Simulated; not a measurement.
# CH8ClF3OSi2: the cost of one run

Computed with an electronic-structure code, Gaussian basis. Level: PBE0-D4, def2-SVP first, then def2-TZVP.

190 further runs of the same task are left out: 190 set aside as unsound or not needed. Runs told in other sessions of the task aren't counted.

**1. Starting geometry**

The guess: 16 atoms, charge 0, spin multiplicity 1.

Atoms are counted from 1 here; the program's logs count them from 0.

Bond lengths: Si1–O2 1.730 Å, Si1–F4 1.634 Å, Si1–F5 1.600 Å, Si1–C6 1.885 Å, O2–Si3 1.704 Å, O2–H9 1.028 Å, Si3–H11 1.453 Å, Si3–H12 1.457 Å, Si3–H13 1.455 Å, C6–H14 1.086 Å, C6–H15 1.085 Å, C6–H16 1.085 Å, H7–Cl8 1.571 Å, H7–F10 1.144 Å. Angles: O2–Si1–F4 92.2°, O2–Si1–F5 106.9°, O2–Si1–C6 115.5°, F4–Si1–F5 92.3°, F4–Si1–C6 100.3°, F5–Si1–C6 134.9°, Si1–O2–Si3 126.9°, Si1–O2–H9 116.0°, Si3–O2–H9 117.0°, O2–Si3–H11 106.3°, O2–Si3–H12 98.9°, O2–Si3–H13 104.8°, H11–Si3–H12 115.0°, H11–Si3–H13 114.7°, H12–Si3–H13 114.8°, Si1–C6–H14 112.3°, Si1–C6–H15 110.8°, Si1–C6–H16 109.9° and more.

As a file:

```
Si   -0.51140    0.73520    0.51740
O     0.40960   -0.05820   -0.71310
Si    0.29440    0.18760   -2.39520
F    -1.73150    1.06190   -0.51880
F    -0.03610    2.26310    0.54230
C    -1.39620   -0.40290    1.73150
H     2.05540   -0.76750    1.15810
Cl    1.53360    0.44490    2.01050
H     1.12640   -0.71830   -0.38510
F     2.13450   -1.50370    0.28640
H     0.38560    1.62240   -2.60380
H     1.46580   -0.57040   -2.81450
H    -0.98120   -0.40240   -2.77080
H    -0.90070   -1.36370    1.83100
H    -1.43110    0.04210    2.72000
H    -2.41720   -0.57020    1.40410
```

Distances that are to change: Si1–Cl8 2.55 Å, H7–F10 1.14 Å, O2–H9 1.03 Å, Si1–O2 1.73 Å, H7–Cl8 1.57 Å, H9–F10 1.44 Å.

**2. Constrained relaxation of the guess**

File hold/in.yaml:

```yaml
crystal:
  periodic: [false, false, false]
  atoms:
    - {symbol: Si, position_ang: [-0.511400, 0.735200, 0.517400]}
    - {symbol: O, position_ang: [0.409600, -0.058200, -0.713100]}
    - {symbol: Si, position_ang: [0.294400, 0.187600, -2.395200]}
    - {symbol: F, position_ang: [-1.731500, 1.061900, -0.518800]}
    - {symbol: F, position_ang: [-0.036100, 2.263100, 0.542300]}
    - {symbol: C, position_ang: [-1.396200, -0.402900, 1.731500]}
    - {symbol: H, position_ang: [2.055400, -0.767500, 1.158100]}
    - {symbol: Cl, position_ang: [1.533600, 0.444900, 2.010500]}
    - {symbol: H, position_ang: [1.126400, -0.718300, -0.385100]}
    - {symbol: F, position_ang: [2.134500, -1.503700, 0.286400]}
    - {symbol: H, position_ang: [0.385600, 1.622400, -2.603800]}
    - {symbol: H, position_ang: [1.465800, -0.570400, -2.814500]}
    - {symbol: H, position_ang: [-0.981200, -0.402400, -2.770800]}
    - {symbol: H, position_ang: [-0.900700, -1.363700, 1.831000]}
    - {symbol: H, position_ang: [-1.431100, 0.042100, 2.720000]}
    - {symbol: H, position_ang: [-2.417200, -0.570200, 1.404100]}
basis:
  gaussian: {orbitals: def2-SVP}
hamiltonian: {xc: pbe0, dispersion: d4}
relax: {f_tol: 0.04, max_steps: 150, escape_saddle: false, constraints: [{distance: [0, 7]}, {distance: [6, 9]}, {distance: [1, 8]}, {distance: [0, 1]}, {distance: [6, 7]}, {distance: [8, 9]}]}
```

Started as:

```bash
$ dft run in.yaml --threads 4 --pin off --events-out ev --progress --plain --max-ram 66560MiB --backend cuda --devices 0, --max-vram 37GiB
```

**Question.** How long does this run take on 1 × a share of an NVIDIA H100 with 4 threads of AMD EPYC 7R13, shared host?

About 24 s.
